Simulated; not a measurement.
# Al3Hg: one candidate structure, part 2 of 3

Where does Al3Hg go from the start given, Cu3Au (L1_2) type (Pm-3m, No. 221)?

DFT PBE, scalar-relativistic, plane waves, PAW. Earlier steps stand in the parts before.

### Step 4. Relaxing cell and atoms (candidate A)

Contents of input.yaml:

```yaml
crystal:
  lattice:
    - [4.2496838264, 0.0, 0.0]
    - [0.0, 4.2496838264, 0.0]
    - [0.0, 0.0, 4.2496838264]
  atoms:
    - { symbol: Al, position: [0.0, 0.5, 0.5] }
    - { symbol: Al, position: [0.5, 0.0, 0.5] }
    - { symbol: Al, position: [0.5, 0.5, 0.0] }
    - { symbol: Hg, position: [0.0, 0.0, 0.0] }
basis:
  ecutwfc: 420
kpoints:
  mp_grid: { grid: [12, 12, 12] }
hamiltonian:
  xc: pbe
scf:
  occupations: { method: gaussian, width: 0.1 }
output:
  forces: true
  stress: true
  eigenvalues: true
relax:
  adjacent_minimum: "off"
  f_tol: 0.01
  max_steps: 80
  cell: { stress_tol: 0.05 }
```

Started as:

```console
$ dft run input.yaml --threads 1 --pin off --max-ram 2560MiB --backend cpu --events-out ev --progress --plain --runs-dir out
```

Standard output:

```text
Warning: RAYON_NUM_THREADS=1 ignored (pool sized by the plan → 1); use --threads N
Engine: dft, aarch64-unknown-linux-gnu
Pseudopotentials: kind: paw
Pseudopotential: Al, paw, valence charge 3, recommended cutoff 420 eV (normal), Al.paw
Pseudopotential: Hg, paw, valence charge 20, recommended cutoff 420 eV (normal), Hg.paw
Functional definition: PBE
  parameter kappa = 0.804
  parameter beta = 0.06672455060314922
  exchange = pbe_x(kappa = kappa, mu = beta*pi^2/3)
  correlation = pbe_c(beta = beta)
Crystal: 4 atoms, lattice volume = 76.748 Å³
Basis set: ecut = 420 eV, 1503 PW (Γ), exchange–correlation on 60×60×60 points (8 copies of the dense FFT grid, shifted against one another)
Bands: 19, of which v1, the nominal top of the filled ones, is band 15 counted from 1 (14 counted from 0)
Symmetry: 48 space group operations
Space group: Pm-3m (ITA 221), of the structure as read, at distance tolerance 4.2e-5 Å
k-points: 84 of 1728
Non-local potential: Al, projectors of the file, l = 0: 2, l = 1: 2, l = 2: 1
Non-local potential: Hg, projectors of the file, l = 0: 3, l = 1: 2, l = 2: 2, l = 3: 1
PAW form: soft (Blöchl's): semilocal exchange-correlation on the pseudo side does not see the compensation charge
PAW one-centre angular grid: Al, 110 points (default); XC on 64 Gauss nodes
PAW one-centre angular grid: Hg, 590 points (default); XC on 64 Gauss nodes
Initial density: superposition of atomic densities (neutral atoms: chi_scale 0, normalization atom), corrected by the library's trained network
Initial wavefunctions: pseudopotential atomic-orbital guess
Functional: x = pbe(κ = 0.804, μ = 0.2195149727645171), c = pbe(β = 0.06672455060314922)
SCF iter   1: F=—  HF=-15425.292550 eV  |F-HF|=—  |Δ(HF+E_count)|=         —  Δρ=1.79e-3  dr2=2.25e-3  ethr=1.77e-3  ⟨swp⟩=6.2  Hψ=8016  notcnv=0
preconditioner: auto → Kerker (q_TF=auto, 2.320 Å⁻¹)  [metal: Δε(μ)=0.031 eV  Ē_g=8.399 eV  σ=0.100 eV  W_gap=0.17  n_scr=18 (ndim 8)  ℏωp=19.4 eV  f_vac=0.000  D(μ)=1.35/eV (n_scr^D=6)]
SCF iter   2: F=—  HF=-15425.293059 eV  |F-HF|=—  |Δ(HF+E_count)|=   5.09e-4  Δρ=8.88e-4  dr2=5.70e-4  ethr=7.77e-6  ⟨swp⟩=2.0  Hψ=2786  notcnv=0
SCF iter   3: F=—  HF=-15425.293112 eV  |F-HF|=—  |Δ(HF+E_count)|=   5.37e-5  Δρ=3.06e-4  dr2=8.81e-5  ethr=1.97e-6  ⟨swp⟩=2.0  Hψ=2433  notcnv=0
SCF iter   4: F=—  HF=-15425.293262 eV  |F-HF|=—  |Δ(HF+E_count)|=   1.50e-4  Δρ=4.59e-5  dr2=2.38e-6  ethr=3.04e-7  ⟨swp⟩=2.1  Hψ=1888  notcnv=0
iter 5 did not close the SCF: its close was put off for the readings that it lacked (scf_convergence_deferred on its scf_iter line)
SCF iter   5: F=-15425.293262 eV  HF=-15425.293262 eV  |F-HF|=1.19e-8  |Δ(HF+E_count)|=   1.60e-7  Δρ=8.57e-6  dr2=4.74e-8  ethr=8.22e-9  ⟨swp⟩=2.0  Hψ=2276  notcnv=0
SCF iter   6: F=-15425.293262 eV  HF=-15425.293262 eV  |F-HF|=9.97e-10  |Δ(HF+E_count)|=  8.86e-10  Δρ=1.84e-6  dr2=3.08e-9  ethr=1.64e-10  ⟨swp⟩=2.5  Hψ=6020  notcnv=0
SCF 1 converged in 6 iterations: F = -15425.293262 eV  dr2 = 3.08e-9
relax step   1: F+E_penalty+E_count = -15425.29326195 eV  Δ(F+E_penalty+E_count) = +0.000e0 eV  max|allowed force component| = 3.743e-30 eV/Å  Δτ_max = 0.0000 Å  P = -1.779 GPa  Ω = 76.748 Å³  (6 SCF iters, dr2 threshold 1.00e-7 eV, accepted)
Crystal: 4 atoms, lattice volume = 73.669 Å³
Basis set: ecut = 420 eV, 1419 PW (Γ), exchange–correlation on 60×60×60 points (8 copies of the dense FFT grid, shifted against one another)
Initial density: handed on by an earlier stage of this run
Initial wavefunctions: those handed on with the density
iter 1 solved again at ethr=6.16e-5 eV; its pass at ethr=3.10e-3 eV (dr2=1.79e-2 eV) is discarded
SCF iter   1: F=—  HF=-15425.311488 eV  |F-HF|=—  |Δ(HF+E_count)|=         —  Δρ=3.30e-3  dr2=1.80e-2  ethr=6.16e-5  ⟨swp⟩=1.0  Hψ=9732  notcnv=0
preconditioner: auto → Kerker (q_TF=auto, 2.336 Å⁻¹)  [metal: Δε(μ)=0.038 eV  Ē_g=8.523 eV  σ=0.100 eV  W_gap=0.21  n_scr=18 (ndim 8)  ℏωp=19.8 eV  f_vac=0.000  D(μ)=1.35/eV (n_scr^D=6)]
SCF iter   2: F=—  HF=-15425.307120 eV  |F-HF|=—  |Δ(HF+E_count)|=   4.37e-3  Δρ=1.48e-3  dr2=4.16e-3  ethr=6.16e-5  ⟨swp⟩=2.2  Hψ=2395  notcnv=0
SCF iter   3: F=—  HF=-15425.305856 eV  |F-HF|=—  |Δ(HF+E_count)|=   1.26e-3  Δρ=4.96e-4  dr2=3.61e-4  ethr=1.44e-5  ⟨swp⟩=2.4  Hψ=2240  notcnv=0
SCF iter   4: F=—  HF=-15425.305862 eV  |F-HF|=—  |Δ(HF+E_count)|=   5.54e-6  Δρ=7.99e-5  dr2=6.81e-6  ethr=1.25e-6  ⟨swp⟩=2.0  Hψ=2065  notcnv=0
SCF iter   5: F=-15425.305860 eV  HF=-15425.305860 eV  |F-HF|=1.24e-7  |Δ(HF+E_count)|=   1.54e-6  Δρ=2.21e-5  dr2=3.44e-7  ethr=1.38e-9  ⟨swp⟩=4.0  Hψ=8428  notcnv=0
SCF 2 converged in 5 iterations: F = -15425.305860 eV  dr2 = 3.44e-7
relax step   2: F+E_penalty+E_count = -15425.30585993 eV  Δ(F+E_penalty+E_count) = -1.260e-2 eV  max|allowed force component| = 8.875e-31 eV/Å  Δτ_max = 0.0000 Å  P = +0.656 GPa  Ω = 73.669 Å³  energy of the carried Pulay correction = +8.369e-4 eV  (5 SCF iters, dr2 threshold 4.00e-7 eV, accepted)
Crystal: 4 atoms, lattice volume = 74.474 Å³
iter 1 solved again at ethr=3.25e-6 eV; its pass at ethr=3.10e-3 eV (dr2=9.42e-4 eV) is discarded
SCF iter   1: F=—  HF=-15425.307455 eV  |F-HF|=—  |Δ(HF+E_count)|=         —  Δρ=8.83e-4  dr2=1.32e-3  ethr=3.25e-6  ⟨swp⟩=2.4  Hψ=9080  notcnv=0
preconditioner: auto → Kerker (q_TF=auto, 2.331 Å⁻¹)  [metal: Δε(μ)=0.031 eV  Ē_g=8.559 eV  σ=0.100 eV  W_gap=0.17  n_scr=18 (ndim 8)  ℏωp=19.7 eV  f_vac=0.000  D(μ)=1.35/eV (n_scr^D=6)]
SCF iter   2: F=—  HF=-15425.307140 eV  |F-HF|=—  |Δ(HF+E_count)|=   3.16e-4  Δρ=4.04e-4  dr2=3.10e-4  ethr=3.25e-6  ⟨swp⟩=2.8  Hψ=2524  notcnv=0
SCF iter   3: F=—  HF=-15425.307176 eV  |F-HF|=—  |Δ(HF+E_count)|=   3.62e-5  Δρ=1.33e-4  dr2=2.64e-5  ethr=1.07e-6  ⟨swp⟩=2.3  Hψ=2174  notcnv=0
SCF iter   4: F=—  HF=-15425.307168 eV  |F-HF|=—  |Δ(HF+E_count)|=   7.80e-6  Δρ=2.13e-5  dr2=5.01e-7  ethr=9.09e-8  ⟨swp⟩=2.0  Hψ=2071  notcnv=0
SCF iter   5: F=-15425.307168 eV  HF=-15425.307168 eV  |F-HF|=8.35e-9  |Δ(HF+E_count)|=   1.13e-7  Δρ=5.78e-6  dr2=2.45e-8  ethr=1.38e-9  ⟨swp⟩=5.1  Hψ=7166  notcnv=0
SCF 3 converged in 5 iterations: F = -15425.307168 eV  dr2 = 2.45e-8
relax step   3: F+E_penalty+E_count = -15425.30716782 eV  Δ(F+E_penalty+E_count) = -1.308e-3 eV  max|allowed force component| = 5.773e-31 eV/Å  Δτ_max = 0.0000 Å  P = -0.040 GPa  Ω = 74.474 Å³  energy of the carried Pulay correction = +6.148e-4 eV  (5 SCF iters, dr2 threshold 4.00e-7 eV, accepted)
Initial wavefunctions: pseudopotential atomic-orbital guess (no wavefunctions were taken with the density)
iter 1 solved again at ethr=1.13e-8 eV; its pass at ethr=3.10e-3 eV (dr2=3.27e-6 eV) is discarded
SCF iter   1: F=—  HF=-15425.306452 eV  |F-HF|=—  |Δ(HF+E_count)|=         —  Δρ=5.25e-5  dr2=4.30e-7  ethr=1.13e-8  ⟨swp⟩=3.1  Hψ=12644  notcnv=0
preconditioner: auto → Kerker (q_TF=auto, 2.331 Å⁻¹)  [metal: Δε(μ)=0.031 eV  Ē_g=8.539 eV  σ=0.100 eV  W_gap=0.17  n_scr=18 (ndim 8)  ℏωp=19.7 eV  f_vac=0.000  D(μ)=1.34/eV (n_scr^D=6)]
SCF iter   2: F=—  HF=-15425.306584 eV  |F-HF|=—  |Δ(HF+E_count)|=   1.32e-4  Δρ=2.59e-5  dr2=8.82e-8  ethr=1.48e-9  ⟨swp⟩=2.1  Hψ=2521  notcnv=0
SCF iter   3: F=—  HF=-15425.306584 eV  |F-HF|=—  |Δ(HF+E_count)|=   1.08e-7  Δρ=4.93e-6  dr2=4.22e-9  ethr=3.04e-10  ⟨swp⟩=2.1  Hψ=2827  notcnv=0
SCF iter   4: F=—  HF=-15425.306584 eV  |F-HF|=—  |Δ(HF+E_count)|=   4.56e-9  Δρ=4.77e-7  dr2=2.30e-10  ethr=1.46e-11  ⟨swp⟩=2.6  Hψ=2869  notcnv=0
SCF iter   5: F=-15425.306584 eV  HF=-15425.306584 eV  |F-HF|=1.82e-12  |Δ(HF+E_count)|=  5.46e-12  Δρ=8.41e-8  dr2=5.53e-12  ethr=1.00e-12  ⟨swp⟩=4.5  Hψ=5642  notcnv=0
SCF 4 converged in 5 iterations: F = -15425.306584 eV  dr2 = 5.53e-12
relax step   4: F+E_penalty+E_count = -15425.30658423 eV  Δ(F+E_penalty+E_count) = +5.836e-4 eV  max|allowed force component| = 2.445e-31 eV/Å  Δτ_max = 0.0000 Å  P = -0.043 GPa  Ω = 74.474 Å³  stress off target by 4.32e-2 GPa  SCF on the basis re-selected at this cell (its energy is not comparable with the rows above)  (5 SCF iters)
basis re-selected at this cell: Δ(F+E_penalty+E_count) = +5.836e-4 eV, ΔP = -0.003 GPa vs the last step (what re-selecting the basis moved, of the pressure what is left beyond the Pulay correction that the steps carried, after the strain that the cell walked since its last selection, with what the two solves' SCF thresholds leave and, on support functions, any second-order correction that the steps lacked; it is no measure of the basis error at this ecutwfc). This SCF's stress stands 4.32e-2 GPa from its target on what of the cell is left free (relax.cell.stress_tol is 5.00e-2 GPa) and its largest allowed force component is 2.44e-31 eV/Å (relax.f_tol is 1.00e-2 eV/Å): within both
SCF converged after 5 iterations
Free energy (F): -15425.306584 eV
Harris-Foulkes:  -15425.306584 eV  (|F-HF|=1.82e-12)
Internal energy: -15425.299865 eV  (E = F + TS)
E sigma→0 (E₀):  -15425.303225 eV
Entropy (-TS):   -0.006719 eV (-1.680 meV/atom)
Fermi energy:    10.340617 eV
--- Per-component energies (eV) ---
  E_band       = -442.062177
  E_kinetic    = 668.881201
  E_local      = -3637.628309  (includes V_loc(G=0)·N_el)
  E_nonlocal   = 101.082306
  E_hartree    = 1612.141690
  E_xc         = -339.404816
  E_vxc        = -349.031779  (∫ρ·V_xc dr)
  E_paw        = -11344.418982  (= ΣΔE_a)
  E_vpaw       = -449.650006  (= ΣTr[D̂ρ^β])
  E_aug_tail   = 0.000918  (compensation charges beyond the density's cutoff)
  E_ewald      = -2485.953874
  E_smearing   = -0.006719  (= −TS)
  E_closure    = 0.000000  (closes the sum)
  Σ components = -15425.306584   (vs F -15425.306584, Δ=0.00e0)
--- Forces (eV/Å), atoms counted from 1 ---
  atom   1  Al     0.00000000    -0.00000000     0.00000000
  atom   2  Al     0.00000000    -0.00000000     0.00000000
  atom   3  Al     0.00000000     0.00000000    -0.00000000
  atom   4  Hg    -0.00000000    -0.00000000     0.00000000
  max |Σ_I F_I| component: 3.45e-31 eV/Å
--- Stress (GPa, compression-positive) ---
       -0.043218      -0.000000       0.000000
       -0.000000      -0.043218       0.000000
        0.000000       0.000000      -0.043218
  P = ⅓ Tr σ = -0.0432 GPa (-0.432 kbar)
--- Band table (eV; the first three rows and the last of 84) ---
  k-point 0: bands = ["-105.4328", "-53.8574", "-53.8574", "-53.8574", "-0.4285", "2.2130", "2.2130", "2.6301", "2.6301", "2.6301", "7.8086", "7.8086", "7.8086", "8.5766", "9.9486", "9.9486", "14.9374", "14.9374", "14.9374"]
  k-point 1: bands = ["-105.4328", "-53.8575", "-53.8574", "-53.8574", "-0.3669", "2.2191", "2.2243", "2.6154", "2.6154", "2.6314", "7.0136", "7.8853", "7.8853", "8.9544", "9.9709", "10.5093", "14.6574", "14.6574", "14.7041"]
  k-point 2: bands = ["-105.4328", "-53.8575", "-53.8574", "-53.8574", "-0.1834", "2.2358", "2.2535", "2.5763", "2.5763", "2.6351", "5.9028", "8.1107", "8.1107", "9.2262", "10.0368", "11.7760", "13.8260", "13.8260", "14.1693"]
  k-point 83: bands = ["-105.4328", "-53.8577", "-53.8577", "-53.8577", "2.0040", "2.0040", "2.0040", "2.8372", "2.8372", "5.6544", "6.0168", "6.3915", "6.3915", "6.3915", "7.2780", "7.2780", "7.2780", "19.9897", "19.9897"]
--- Relaxed structure (3 steps of the walk, 3 accepted, 1 SCFs on fresh bases) ---
  F+E_penalty+E_count = -15425.30658423 eV   max|allowed force component| = 2.445e-31 eV/Å   (the final SCF, on the basis selected at the relaxed cell)
  cell:  # Å, volume = 74.4741 Å³
    - [4.207282427285047, 0.0, -3.209883240645393e-34]
    - [6.419766481290786e-34, 4.207282427285047, 6.419766481290786e-35]
    - [-1.925929944387236e-34, 6.419766481290786e-35, 4.207282427285047]
  atoms:
    - { symbol: Al, position: [1.4162303178466196e-35, 0.5, 0.5] }
    - { symbol: Al, position: [0.5, -2.5964222493858192e-36, 0.5] }
    - { symbol: Al, position: [0.5, 0.5, -2.1243454767695342e-36] }
    - { symbol: Hg, position: [6.609074816614864e-36, -1.6522687041543097e-36, 1.6522687041542555e-36] }
```

Wall time 29 s (1 thread of Arm Neoverse V1, shared host); peak memory 0.4 GiB.

Relaxation path:

```csv
step,energy from step 1 (eV/cell),largest force component (eV/Å),pressure (GPa),volume (Å³)
1,0.0000,0.0000,-1.78,76.75
2,-0.0126,0.0000,0.66,73.67
3,-0.0139,0.0000,-0.04,74.47
4,-0.0133,0.0000,-0.04,74.47
```

Step 1 is the start. Step 4 repeats the geometry before it on a plane-wave basis chosen anew for that cell, so its energy need not be comparable with the rows above.

|  | before | after | change |
| --- | --- | --- | --- |
| a (Å) | 4.250 | 4.207 | -1.0 % |
| b (Å) | 4.250 | 4.207 | -1.0 % |
| c (Å) | 4.250 | 4.207 | -1.0 % |
| volume (Å³/atom) | 19.19 | 18.62 | -3.0 % |
| shortest distance (Å) | 3.005 | 2.975 | -1.0 % |
| space group (0.01 Å) | Pm-3m | Pm-3m | same |

Forces and stress were held to the start's 48 operations: a distortion of lower symmetry was not tested.

### Step 5. Reference for the rattle test (candidate A)

Contents of input.yaml:

```yaml
crystal:
  lattice:
    - [-4.2072824273, 0.0, 0.0]
    - [0.0, 0.0, -4.2072824273]
    - [0.0, -8.4145648546, 0.0]
  atoms:
    - { symbol: Al, position: [1.0, 0.5, 0.75] }
    - { symbol: Al, position: [1.0, 0.5, 0.25] }
    - { symbol: Al, position: [0.5, 0.5, 0.5] }
    - { symbol: Al, position: [0.5, 0.5, 1.0] }
    - { symbol: Al, position: [0.5, 0.0, 0.75] }
    - { symbol: Al, position: [0.5, 1.0, 0.25] }
    - { symbol: Hg, position: [1.0, 1.0, 0.5] }
    - { symbol: Hg, position: [1.0, 1.0, 1.0] }
basis:
  ecutwfc: 420
kpoints:
  mp_grid: { grid: [6, 6, 4] }
hamiltonian:
  xc: pbe
scf:
  occupations: { method: gaussian, width: 0.1 }
output:
  forces: true
  stress: true
  eigenvalues: true
```

Started as:

```console
$ dft run input.yaml --threads 1 --pin off --max-ram 2560MiB --backend cpu --events-out ev --progress --plain --runs-dir out
```

Standard output, shortened:

```text
[...]
SCF converged after 6 iterations
Free energy (F): -30850.608084 eV
[...]
E sigma→0 (E₀):  -30850.598903 eV
Entropy (-TS):   -0.018362 eV (-2.295 meV/atom)
Fermi energy:    10.321016 eV
[...]
--- Forces (eV/Å), atoms counted from 1 ---
  atom   1  Al     0.00000000     0.00000000     0.00000000
  atom   2  Al     0.00000000     0.00000000     0.00000000
  atom   3  Al     0.00000000     0.00000000    -0.00000000
[...]
  atom   5  Al     0.00000000     0.00000000     0.00000000
  atom   6  Al     0.00000000     0.00000000     0.00000000
  atom   7  Hg    -0.00000000     0.00000000     0.00000000
  atom   8  Hg     0.00000000     0.00000000     0.00000000
[...]
--- Stress (GPa, compression-positive) ---
        1.354241       0.000000       0.000000
        0.000000      -1.162393       0.000000
        0.000000       0.000000       1.354241
  P = ⅓ Tr σ = 0.5154 GPa (5.154 kbar)
--- Band table (eV; the first three rows and the last of 30) ---
[...]
```

Wall time 8.8 s (1 thread of Arm Neoverse V1, shared host); peak memory 0.42 GiB.

The cell is 2 times the relaxed one, so that distortions of longer period can show.

(Continued in part 3 of 3.)
